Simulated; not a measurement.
# GdRe: a trial structure relaxed, part 2 of 2

The task: take a trial cell of GdRe to zero force and stress.

DFT PBE, scalar-relativistic, plane waves, PAW.

### 3 Relaxation on the finer mesh

File input.yaml:

```yaml
crystal:
  lattice:
    - [3.46795068, 0.0, 0.0]
    - [0.0, 3.46795068, 0.0]
    - [0.0, 0.0, 3.46795068]
  atoms:
    - { symbol: Gd, position: [0.0, 0.0, 0.0], spin: 7.61 }
    - { symbol: Re, position: [0.5, 0.5, 0.5], spin: -0.85 }
basis:
  ecutwfc: 420
kpoints:
  mp_grid: { grid: [16, 16, 16] }
hamiltonian:
  xc: pbe
scf:
  occupations: { method: gaussian, width: 0.1 }
output:
  forces: true
  stress: true
  eigenvalues: true
  populations: true
  write_density: true
  write_potential: true
  elf: true
  volumetric_format: npy
magnetization:
  spin_polarized: true
relax:
  adjacent_minimum: "off"
  f_tol: 0.01
  max_steps: 80
  cell: { stress_tol: 0.05 }
```

The run is started by

```
dft run input.yaml --threads 1 --pin off --max-ram 2560MiB --backend cpu --events-out ev --progress --plain --runs-dir out
```

Output:

```text
Warning: RAYON_NUM_THREADS=1 ignored (pool sized by the plan → 1); use --threads N
Gd: projections on atomic orbitals take those of the free atom [Kr 4d10] 4f7 5s2 5p6 5d1 6s2, of charge +0.00 (hamiltonian.pseudopotentials.projection_atoms); the dataset's partial waves leave at most 2.5e-4 of an orbital's norm unspanned inside its sphere
[... 9 set-up lines as earlier in the session ...]
Crystal: 2 atoms, lattice volume = 41.708 Å³
Basis set: ecut = 420 eV, 799 PW (Γ), exchange–correlation on 48×48×48 points (8 copies of the dense FFT grid, shifted against one another)
Bands: 25, of which v1, the nominal top of the filled ones, is band 17 counted from 1 (16 counted from 0)
[... 2 set-up lines as earlier in the session ...]
Magnetic group: BNS 221.92 (UNI 1594), of the structure as read, at distance tolerance 3.5e-5 Å
k-points: 165 of 4096
[... 6 set-up lines as earlier in the session ...]
Starting moments: Σ|m| = 8.46 μB on 2 of 2 sites
[... 2 set-up lines as earlier in the session ...]
iter 1 solved again at ethr=2.59e-3 eV; its pass at ethr=3.10e-3 eV (dr2=8.56e-1 eV) is discarded
SCF iter   1: F=—  HF=-20198.839372 eV  |F-HF|=—  |Δ(HF+E_count)|=         —  Δρ=3.84e-2 (↑1.54e-2 ↓3.84e-2)  dr2=8.55e-1  dr2_m=8.45e-2  M=6.258 μB ∫|m|=7.615 μB  β_m=0.30  ethr=2.59e-3  ⟨swp⟩=1.0  Hψ=41556  notcnv=0
Mixer restart at iter 1: flushing history
preconditioner: auto → Kerker (q_TF=auto, 2.624 Å⁻¹)  [metal: Δε(μ)=0.001 eV  Ē_g=9.485 eV  σ=0.100 eV  W_gap=0.01  n_scr=18 (ndim 8)  ℏωp=27.6 eV  f_vac=0.000  D(μ)=3.96/eV (n_scr^D=56)]
spin=Collinear: Kerker preconditioning applied to the charge; magnetization (m = ρ↑ − ρ↓) channel mixes plain (no charge-response kernel on spin).
SCF iter   2: F=—  HF=-20198.848045 eV  |F-HF|=—  |Δ(HF+E_count)|=   8.67e-3  Δρ=3.00e-2 (↑1.05e-2 ↓3.00e-2)  dr2=3.96e-1  dr2_m=7.37e-2  M=6.261 μB ∫|m|=7.633 μB  β_m=0.63  ethr=2.59e-3  ⟨swp⟩=2.6  Hψ=12645  notcnv=0
SCF iter   3: F=—  HF=-20199.110085 eV  |F-HF|=—  |Δ(HF+E_count)|=   2.62e-1  Δρ=1.16e-2 (↑6.33e-3 ↓1.16e-2)  dr2=2.13e-1  dr2_m=3.44e-3  M=6.265 μB ∫|m|=7.682 μB  β_m=0.65  ethr=1.20e-3  ⟨swp⟩=2.7  Hψ=16619  notcnv=0  defer=86
SCF iter   4: F=—  HF=-20199.134211 eV  |F-HF|=—  |Δ(HF+E_count)|=         —  Δρ=5.31e-3 (↑3.64e-3 ↓5.31e-3)  dr2=3.68e-2  dr2_m=4.16e-3  M=6.259 μB ∫|m|=7.726 μB  β_m=0.65  ethr=6.46e-4  ⟨swp⟩=2.8  Hψ=16368  notcnv=0  defer=186
Mixer restart at iter 4: flushing history
SCF iter   5: F=—  HF=-20199.121351 eV  |F-HF|=—  |Δ(HF+E_count)|=   1.29e-2  Δρ=2.90e-3 (↑1.43e-3 ↓2.90e-3)  dr2=1.32e-2  dr2_m=3.32e-4  M=6.257 μB ∫|m|=7.734 μB  β_m=0.70  ethr=1.12e-4  ⟨swp⟩=2.0  Hψ=13660  notcnv=0  defer=277
SCF iter   6: F=—  HF=-20199.120268 eV  |F-HF|=—  |Δ(HF+E_count)|=   1.08e-3  Δρ=1.58e-3 (↑1.58e-3 ↓1.03e-3)  dr2=1.36e-3  dr2_m=2.40e-4  M=6.265 μB ∫|m|=7.737 μB  β_m=0.64  ethr=4.01e-5  ⟨swp⟩=2.0  Hψ=14719  notcnv=0  defer=284
SCF iter   7: F=—  HF=-20199.120978 eV  |F-HF|=—  |Δ(HF+E_count)|=   7.10e-4  Δρ=6.56e-4 (↑5.27e-4 ↓6.56e-4)  dr2=6.65e-4  dr2_m=3.27e-6  M=6.266 μB ∫|m|=7.736 μB  β_m=0.82  ethr=4.12e-6  ⟨swp⟩=2.3  Hψ=14177  notcnv=0  defer=280
SCF iter   8: F=—  HF=-20199.121615 eV  |F-HF|=—  |Δ(HF+E_count)|=   6.37e-4  Δρ=1.32e-4 (↑1.01e-4 ↓1.32e-4)  dr2=1.39e-5  dr2_m=3.95e-7  M=6.265 μB ∫|m|=7.733 μB  β_m=0.91  ethr=2.01e-6  ⟨swp⟩=2.1  Hψ=13319  notcnv=0  defer=278
SCF iter   9: F=—  HF=-20199.121657 eV  |F-HF|=—  |Δ(HF+E_count)|=   4.20e-5  Δρ=4.83e-5 (↑3.58e-5 ↓4.83e-5)  dr2=1.20e-6  dr2_m=3.63e-7  M=6.264 μB ∫|m|=7.733 μB  β_m=0.96  ethr=4.20e-8  ⟨swp⟩=2.3  Hψ=12880  notcnv=0  defer=280
SCF iter  10: F=—  HF=-20199.121659 eV  |F-HF|=—  |Δ(HF+E_count)|=   1.41e-6  Δρ=2.13e-5 (↑1.33e-5 ↓2.13e-5)  dr2=1.52e-7  dr2_m=1.02e-7  M=6.263 μB ∫|m|=7.733 μB  β_m=0.98  ethr=3.63e-9  ⟨swp⟩=2.1  Hψ=13672  notcnv=0  defer=280
SCF iter  11: F=—  HF=-20199.121659 eV  |F-HF|=—  |Δ(HF+E_count)|=   1.71e-8  Δρ=9.68e-6 (↑9.68e-6 ↓4.25e-6)  dr2=5.22e-8  dr2_m=1.52e-8  M=6.263 μB ∫|m|=7.734 μB  β_m=0.99  ethr=4.59e-10  ⟨swp⟩=2.1  Hψ=12263  notcnv=0  defer=280
iter 12 did not close the SCF: its close was put off until two iterations running show no level that it waits for move by more than its bar (scf_convergence_deferred on its scf_iter line)
SCF iter  12: F=-20199.121659 eV  HF=-20199.121659 eV  |F-HF|=7.64e-11  |Δ(HF+E_count)|=   1.13e-8  Δρ=2.34e-6 (↑1.43e-6 ↓2.34e-6)  dr2=1.12e-9  dr2_m=1.26e-9  M=6.262 μB ∫|m|=7.734 μB  β_m=0.99  ethr=1.58e-10  ⟨swp⟩=9.3  Hψ=51749  notcnv=0
iter 13 did not close the SCF: its close was put off until two iterations running show no level that it waits for move by more than its bar (scf_convergence_deferred on its scf_iter line)
SCF iter  13: F=-20199.121659 eV  HF=-20199.121659 eV  |F-HF|=2.91e-10  |Δ(HF+E_count)|=   4.19e-9  Δρ=7.58e-7 (↑3.80e-7 ↓7.58e-7)  dr2=3.76e-10  dr2_m=6.72e-11  M=6.262 μB ∫|m|=7.734 μB  β_m=1.00  ethr=3.39e-12  ⟨swp⟩=5.4  Hψ=43857  notcnv=0
SCF iter  14: F=-20199.121659 eV  HF=-20199.121659 eV  |F-HF|=1.56e-10  |Δ(HF+E_count)|=  2.00e-10  Δρ=2.31e-7 (↑2.31e-7 ↓1.79e-7)  dr2=1.40e-10  dr2_m=4.01e-13  M=6.262 μB ∫|m|=7.734 μB  ethr=1.14e-12  ⟨swp⟩=5.0  Hψ=40541  notcnv=0
SCF 1 converged in 14 iterations: F = -20199.121659 eV  dr2 = 1.40e-10
relax step   1: F+E_penalty+E_count = -20199.12165854 eV  Δ(F+E_penalty+E_count) = +0.000e0 eV  max|allowed force component| = 2.564e-29 eV/Å  Δτ_max = 0.0000 Å  P = -0.775 GPa  Ω = 41.708 Å³  (14 SCF iters, dr2 threshold 1.00e-7 eV, accepted)
[... 18 lines left out ...]
relax step   2: F+E_penalty+E_count = -20199.12130606 eV  Δ(F+E_penalty+E_count) = +3.525e-4 eV  max|allowed force component| = 4.437e-30 eV/Å  Δτ_max = 0.0000 Å  P = +1.113 GPa  Ω = 41.002 Å³  energy of the carried Pulay correction = +3.263e-4 eV  (9 SCF iters, dr2 threshold 2.00e-7 eV, rejected (line search))
[... 18 lines left out ...]
relax step   3: F+E_penalty+E_count = -20199.12251754 eV  Δ(F+E_penalty+E_count) = -8.590e-4 eV  max|allowed force component| = 6.771e-30 eV/Å  Δτ_max = 0.0000 Å  P = -0.014 GPa  Ω = 41.415 Å³  energy of the carried Pulay correction = +1.346e-4 eV  (13 SCF iters, accepted)
[... 13 lines left out ...]
relax step   4: F+E_penalty+E_count = -20199.12238597 eV  Δ(F+E_penalty+E_count) = +1.316e-4 eV  max|allowed force component| = 3.155e-30 eV/Å  Δτ_max = 0.0000 Å  P = -0.015 GPa  Ω = 41.415 Å³  stress off target by 1.49e-2 GPa  SCF on the basis re-selected at this cell (its energy is not comparable with the rows above)  (8 SCF iters)
basis re-selected at this cell: Δ(F+E_penalty+E_count) = +1.316e-4 eV, ΔP = -0.001 GPa vs the last step (what re-selecting the basis moved, of the pressure what is left beyond the Pulay correction that the steps carried, after the strain that the cell walked since its last selection, with what the two solves' SCF thresholds leave and, on support functions, any second-order correction that the steps lacked; it is no measure of the basis error at this ecutwfc). This SCF's stress stands 1.49e-2 GPa from its target on what of the cell is left free (relax.cell.stress_tol is 5.00e-2 GPa) and its largest allowed force component is 3.16e-30 eV/Å (relax.f_tol is 1.00e-2 eV/Å): within both
SCF converged after 8 iterations
Magnetization: 6.2817 μB (19.6408 up, 13.3592 down)
Absolute magnetization: 7.7129 μB (∫|ρ↑−ρ↓|, with the PAW one-centre terms)
Spin contamination: 0.6401 ħ² per cell (⟨S²⟩ above its minimum at these occupations)
Per-site moments (μB) at R_I (Å): [(6.916190046835397, 1.235971942037861), (-0.6582282504719549, 1.235971942037861)]
Free energy (F): -20199.122386 eV
Harris-Foulkes:  -20199.122386 eV  (|F-HF|=1.09e-11)
Internal energy: -20199.104251 eV  (E = F + TS)
E sigma→0 (E₀):  -20199.113319 eV
Entropy (-TS):   -0.018135 eV (-9.067 meV/atom)
Fermi energy:    17.743215 eV
--- Per-component energies (eV) ---
  E_band       = -60.533126
  E_kinetic    = 946.422314
  E_local      = -2652.838407  (includes V_loc(G=0)·N_el)
  E_nonlocal   = 340.837002
  E_hartree    = 1054.791761
  E_xc         = -636.988375
  E_vxc        = -556.961057  (∫ρ·V_xc dr)
  E_paw        = -15108.677579  (= ΣΔE_a)
  E_vpaw       = -247.576406  (= ΣTr[D̂ρ^β])
  E_aug_tail   = -0.000076  (compensation charges beyond the density's cutoff)
  E_ewald      = -4142.650892
  E_smearing   = -0.018135  (= −TS)
  E_closure    = 0.000000  (closes the sum)
  Σ components = -20199.122386   (vs F -20199.122386, Δ=0.00e0)
--- Forces (eV/Å), atoms counted from 1 ---
  atom   1  Gd     0.00000000     0.00000000     0.00000000
  atom   2  Re     0.00000000     0.00000000     0.00000000
  max |Σ_I F_I| component: 6.31e-30 eV/Å
--- Stress (GPa, compression-positive) ---
       -0.014869       0.000000      -0.000000
        0.000000      -0.014869      -0.000000
       -0.000000      -0.000000      -0.014869
  P = ⅓ Tr σ = -0.0149 GPa (-0.149 kbar)
--- Band table (eV; the first three rows and the last of 330) ---
  k-point 0 ↑: bands = ["-61.0777", "-25.8474", "-22.9218", "-22.9218", "-22.9218", "-3.1055", "-3.1055", "-3.1055", "11.5386", "14.4976", "14.4976", "14.5909", "14.5909", "14.5909", "14.6338", "14.6338", "14.6338", "14.6751", "18.0329", "18.0329", "18.0329", "21.6113", "21.6113", "25.2259", "25.2259"]
[... 3 lines left out ...]
--- Relaxed structure (3 steps of the walk, 2 accepted, 1 SCFs on fresh bases) ---
  F+E_penalty+E_count = -20199.12238597 eV   max|allowed force component| = 3.155e-30 eV/Å   (the final SCF, on the basis selected at the relaxed cell)
  cell:  # Å, volume = 41.4154 Å³
    - [3.4598241621642845, 6.419766481290786e-35, 0.0]
    - [-6.419766481290786e-35, 3.4598241621642845, 0.0]
    - [-1.2839532962581572e-34, 0.0, 3.4598241621642845]
  atoms:
    - { symbol: Gd, position: [-2.926047721682624e-98, -1.0522683531490931e-48, 6.313610118894559e-48] }
    - { symbol: Re, position: [0.5, 0.5, 0.5] }
--- Löwdin populations: 2 sites ---
  site symbol       q [e]    m [muB]
     0     Gd     18.1489     7.0645
     1     Re     14.7637    -0.7772
  spilling = 0.002647 (of n_electrons = 33.000000)
```

It took 71 s on 1 thread of Intel Xeon Platinum 8488C (Sapphire Rapids), shared host; peak memory 0.61 GiB.

Step by step:

| step | E - E(step 1) (eV/cell) | largest force component (eV/Å) | pressure (GPa) | volume (Å³) |
| --- | --- | --- | --- | --- |
| 1 | 0.0000 | 0.0000 | -0.77 | 41.71 |
| 2 | 0.0004 | 0.0000 | 1.11 | 41.00 |
| 3 | -0.0009 | 0.0000 | -0.01 | 41.42 |
| 4 | -0.0007 | 0.0000 | -0.01 | 41.42 |

Step 1 is the start. Step 4 repeats the geometry before it on a plane-wave basis chosen anew for that cell, so its energy need not be comparable with the rows above. Step 2 was tried and not accepted.

|  | before | after | change |
| --- | --- | --- | --- |
| a (Å) | 3.468 | 3.460 | -0.2 % |
| b (Å) | 3.468 | 3.460 | -0.2 % |
| c (Å) | 3.468 | 3.460 | -0.2 % |
| volume (Å³/atom) | 20.85 | 20.71 | -0.7 % |
| shortest distance (Å) | 3.003 | 2.996 | -0.2 % |
| space group (0.01 Å) | Pm-3m | Pm-3m | same |

Forces and stress were held to the start's 48 operations: a distortion of lower symmetry was not tested.

By site:

```tsv
atom	moment in the atom's sphere (μB)	Löwdin electrons
Gd1	6.92	18.15
Re2	-0.66	14.76
```

Density in a lattice plane of the grid's cell (edges 3.46 and 3.46 Å, at 0.500 of the third edge), which holds Re.

Ten even steps from '0' (0.11 e/Å³) to '9' (6.87 e/Å³):
```
000000000000000000000000
000000000000000000000000
000000000000000000000000
000000000000000000000000
000000000111111100000000
000000011233333211000000
000000012456665421000000
000000124689998642100000
000000135899999853100000
000000135899999853100000
000000135899999853100000
000000124689998642100000
000000012456665421000000
000000011233333211000000
000000000111111100000000
000000000000000000000000
000000000000000000000000
000000000000000000000000
000000000000000000000000
000000000000000000000000
```
Columns run along the first of these edges and rows up along the second, over one cell in 24 and 20 even steps from the bottom left corner. Atoms in the plane (fractional): Re at (0.50, 0.50).

ELF in the same plane.

Values, 12 rows by 12 columns:
```
0.13 0.17 0.27 0.37 0.39 0.36 0.34 0.36 0.39 0.37 0.27 0.17
0.23 0.27 0.35 0.36 0.30 0.21 0.18 0.21 0.30 0.36 0.35 0.27
0.36 0.37 0.36 0.33 0.32 0.33 0.33 0.33 0.32 0.33 0.36 0.37
0.45 0.39 0.30 0.32 0.53 0.66 0.67 0.66 0.53 0.32 0.30 0.39
0.47 0.36 0.21 0.33 0.66 0.67 0.55 0.67 0.66 0.33 0.21 0.36
0.48 0.34 0.18 0.33 0.67 0.55 0.25 0.55 0.67 0.33 0.18 0.34
0.47 0.36 0.21 0.33 0.66 0.67 0.55 0.67 0.66 0.33 0.21 0.36
0.45 0.39 0.30 0.32 0.53 0.66 0.67 0.66 0.53 0.32 0.30 0.39
0.36 0.37 0.36 0.33 0.32 0.33 0.33 0.33 0.32 0.33 0.36 0.37
0.23 0.27 0.35 0.36 0.30 0.21 0.18 0.21 0.30 0.36 0.35 0.27
0.13 0.17 0.27 0.37 0.39 0.36 0.34 0.36 0.39 0.37 0.27 0.17
0.09 0.13 0.23 0.36 0.45 0.47 0.48 0.47 0.45 0.36 0.23 0.13
```
Columns run along the first of these edges and rows up along the second, over one cell in 12 and 12 even steps from the bottom left corner. Atoms in the plane (fractional): Re at (0.50, 0.50).

Both are smooth fields of the valence electrons: close to the nuclei they are not physical.

Spin density (up less down) in a lattice plane of the grid's cell (edges 3.46 and 3.46 Å, at 0.500 of the third edge), which holds Re.

Ten even steps from ' ' (-0.15 e/Å³) to '@' (0.01 e/Å³):
```
@@@@@@@@@@@@@@@@%%%%%%%%%%%%%%%%%%@@@@@@@@@@@@@@
@@@@@@@@@@@@@@%%%%%%%%%%%%%%%%%%%%%%@@@@@@@@@@@@
@@@@@@@@@@%%%%%%%%%%%%%%%%%%%%%%%%%%%%%%@@@@@@@@
@@@@@@@@%%%%##########################%%%%@@@@@@
@@@@@@%%%%####**++++++**##**++++++**####%%%%@@@@
@@@@%%%%%%##**==--::--++**++--::--==**##%%%%%%@@
@@%%%%%%##**++--    ..--++--..    --++**##%%%%%%
%%%%%%%%####++--      ::==::      --++####%%%%%%
%%%%%%%%%%##**++--::::::::::::::--++**##%%%%%%%%
%%%%%%%%%%####**++==--::..::--==++**####%%%%%%%%
%%%%%%%%%%##**++--::::::::::::::--++**##%%%%%%%%
%%%%%%%%####++--      ::==::      --++####%%%%%%
@@%%%%%%##**++--    ..--++--..    --++**##%%%%%%
@@@@%%%%%%##**==--::--++**++--::--==**##%%%%%%@@
@@@@@@%%%%####**++++++**##**++++++**####%%%%@@@@
@@@@@@@@%%%%##########################%%%%@@@@@@
@@@@@@@@@@%%%%%%%%%%%%%%%%%%%%%%%%%%%%%%@@@@@@@@
@@@@@@@@@@@@@@%%%%%%%%%%%%%%%%%%%%%%@@@@@@@@@@@@
@@@@@@@@@@@@@@@@%%%%%%%%%%%%%%%%%%@@@@@@@@@@@@@@
@@@@@@@@@@@@@@@@@@%%%%%%%%%%%%%%@@@@@@@@@@@@@@@@
```
Columns run along the first of these edges and rows up along the second, over one cell in 24 and 20 even steps from the bottom left corner. Atoms in the plane (fractional): Re at (0.50, 0.50).

The highest ELF values outside the cores: 0.48 between the atoms, 1.7 Å from Re.

### 4 The same system, input altered

File input.yaml:

```yaml
crystal:
  lattice:
    - [3.4598241622, 0.0, 0.0]
    - [0.0, 3.4598241622, 0.0]
    - [0.0, 0.0, 3.4598241622]
  atoms:
    - { symbol: Gd, position: [0.0, 0.0, 0.0], spin: 7.61 }
    - { symbol: Re, position: [0.5, 0.5, 0.5], spin: -0.85 }
basis:
  ecutwfc: 420
kpoints:
  mp_grid: { grid: [16, 16, 16] }
hamiltonian:
  xc: pbe
scf:
  occupations: { method: gaussian, width: 0.1 }
  max_iter: 2
output:
  forces: true
  eigenvalues: true
  stress: true
magnetization:
  spin_polarized: true
```

The run is started by

```
dft run input.yaml --threads 1 --pin off --max-ram 2560MiB --backend cpu --events-out ev --progress --plain --runs-dir out
```

Output:

```text
Warning: RAYON_NUM_THREADS=1 ignored (pool sized by the plan → 1); use --threads N
[... 9 set-up lines as earlier in the session ...]
Crystal: 2 atoms, lattice volume = 41.415 Å³
Basis set: ecut = 420 eV, 799 PW (Γ), exchange–correlation on 48×48×48 points (8 copies of the dense FFT grid, shifted against one another)
Bands: 25, of which v1, the nominal top of the filled ones, is band 17 counted from 1 (16 counted from 0)
[... 2 set-up lines as earlier in the session ...]
Magnetic group: BNS 221.92 (UNI 1594), of the structure as read, at distance tolerance 3.5e-5 Å
k-points: 165 of 4096
[... 6 set-up lines as earlier in the session ...]
Starting moments: Σ|m| = 8.46 μB on 2 of 2 sites
[... 2 set-up lines as earlier in the session ...]
iter 1 solved again at ethr=2.65e-3 eV; its pass at ethr=3.10e-3 eV (dr2=8.74e-1 eV) is discarded
SCF iter   1: F=—  HF=-20198.852219 eV  |F-HF|=—  |Δ(HF+E_count)|=         —  Δρ=3.98e-2 (↑1.40e-2 ↓3.98e-2)  dr2=8.73e-1  dr2_m=9.02e-2  M=6.436 μB ∫|m|=7.473 μB  β_m=0.30  ethr=2.65e-3  ⟨swp⟩=4.6  Hψ=83811  notcnv=0
Mixer restart at iter 1: flushing history
preconditioner: auto → Kerker (q_TF=auto, 2.627 Å⁻¹)  [metal: Δε(μ)=0.004 eV  Ē_g=9.504 eV  σ=0.100 eV  W_gap=0.02  n_scr=18 (ndim 8)  ℏωp=27.7 eV  f_vac=0.000  D(μ)=3.87/eV (n_scr^D=56)]
spin=Collinear: Kerker preconditioning applied to the charge; magnetization (m = ρ↑ − ρ↓) channel mixes plain (no charge-response kernel on spin).
SCF iter   2: F=—  HF=-20198.848852 eV  |F-HF|=—  |Δ(HF+E_count)|=   3.37e-3  Δρ=3.05e-2 (↑9.91e-3 ↓3.05e-2)  dr2=4.00e-1  dr2_m=7.45e-2  M=6.411 μB ∫|m|=7.510 μB  β_m=0.65  ethr=2.65e-3  ⟨swp⟩=4.1  Hψ=55228  notcnv=0
Error: did not converge after 2 iterations: dr2 = 4.00e-1 (threshold 1.00e-7), under the density mixer `msr1`, which `scf.mixing.algorithm: auto` chose by the deck's other keys (type `scf.mixing.algorithm: msr1` to keep it); raise `scf.max_iter`, which need not help a stalled SCF, or adjust the mixing (`scf.mixing`) or, under a smearing, its width (`scf.occupations.width`, in either direction: another width is another result); this SCF holds its density and magnetisation to the symmetry operations that it keeps, and cannot end on a state that breaks one of them: if the state sought breaks one, re-run with `crystal.symmetry.detect: false`, without `crystal.symmetry.time_reversal: true`, on a non-collinear deck whose state breaks time reversal, with `crystal.symmetry.time_reversal: false` beside it (there exact exchange or a DFT+U term alone can polarise the run; a magnetic state wants starting moments), where the deck allows it (that run may end on another state, and need not converge either); the iterations of this SCF solved its open shells (`scf.mixing.spin_hold`): under `scf.lower_state_search: off` none does, but the run then seeks no lower state either and can end higher; this run sums exchange and correlation on more points than the dense box has (`basis.xc_grid`), where a deck that converges on the dense box may not converge: try another level (where the key is left out runs that use forces, runs that use the stress, dielectric runs by a finite field, finite-displacement phonons, runs of phonons.displacement_patterns under a GGA or a meta-GGA, phonons by method: dfpt, dielectric runs by the response, runs on support functions, runs on PAW files under a meta-GGA or a hybrid on one, runs at kind: all_electron or under a hybrid on a GGA, runs under a text's formulas of a gradient, and runs on PAW files that evaluate rPW86 or Becke's exchange or LYP's correlation can take a finer level, which can go by the root key accuracy; a number is taken as typed), or, where it is served, `1`, the dense box, on which forces and the stress change with where the atoms sit on the grid; a lower level also moves a field's Born charges, by the response (dielectric, § Limitations, in the input reference) or by a finite field; under a meta-GGA, try another mixer (`scf.mixing.algorithm: anderson` or `broyden`); mind that the stability of the state on which such a run converges can go unchecked at the default of `scf.lower_state_search`; see `basis.xc_grid`, Limitations — the other mixer that `auto` picks from is left to try (`scf.mixing.algorithm: broyden`); it can need more iterations, either can converge an SCF that the other leaves open, and the two can end on different states; the input reference at `scf.mixing.algorithm` says more, and from which start to try it
```

Wall time 9 s (1 thread of Intel Xeon Platinum 8488C (Sapphire Rapids), shared host); peak memory 0.55 GiB.

Convergence of the two runs. The quantity is the density residual dr2, in eV.

```tsv
cycle	this run	step 3
1	0.873	0.855
2	0.4	0.396
3	-	0.213
5	-	0.0132
6	-	0.00136
7	-	6.7e-4
8	-	1.4e-5
9	-	1.2e-6
10	-	1.5e-7
12	-	1.1e-9
13	-	3.8e-10
14	-	1.4e-10
```

### 5 Reading the log

The SCF did not converge in 2 cycles. The density residual dr2 fell from 0.873 to 0.4 eV (threshold 1.0e-7) and was still falling. Nothing that it prints is a result.

The suspect setting: scf.max_iter is 2. The run was allowed too few self-consistency cycles to reach its threshold.

What to do: delete scf.max_iter (the default then holds).

### 6 Summary of results

The summary covers parts 1 to 2. Changes of volume or cell count from the first structure of part 1.

```
                              quantity                                                                      value
symmetry at the end (tolerance 0.05 Å)                                                space group Pm-3m (No. 221)
                     conventional cell  a = 3.460 Å, b = 3.460 Å, c = 3.460 Å, α = 90.00°, β = 90.00°, γ = 90.00°
                                volume                                                              20.71 Å³/atom
              energy over the elements                                                              +0.59 eV/atom
                       gap on the mesh                                                               none (metal)
                          total moment                                                               6.28 μB/cell
```

What this shows: The space group Pm-3m (No. 221) is kept, and the volume per atom shrinks by 0.7 % from the first guess. The formation energy is positive, so the separate elements lie lower. No finished test with a distortion of lower symmetry is shown, so the end may be a saddle point. Spin-orbit coupling is left out for Gd, Re. The open f shell has no Hubbard U here, which places its levels poorly. Other magnetic orders were not searched.
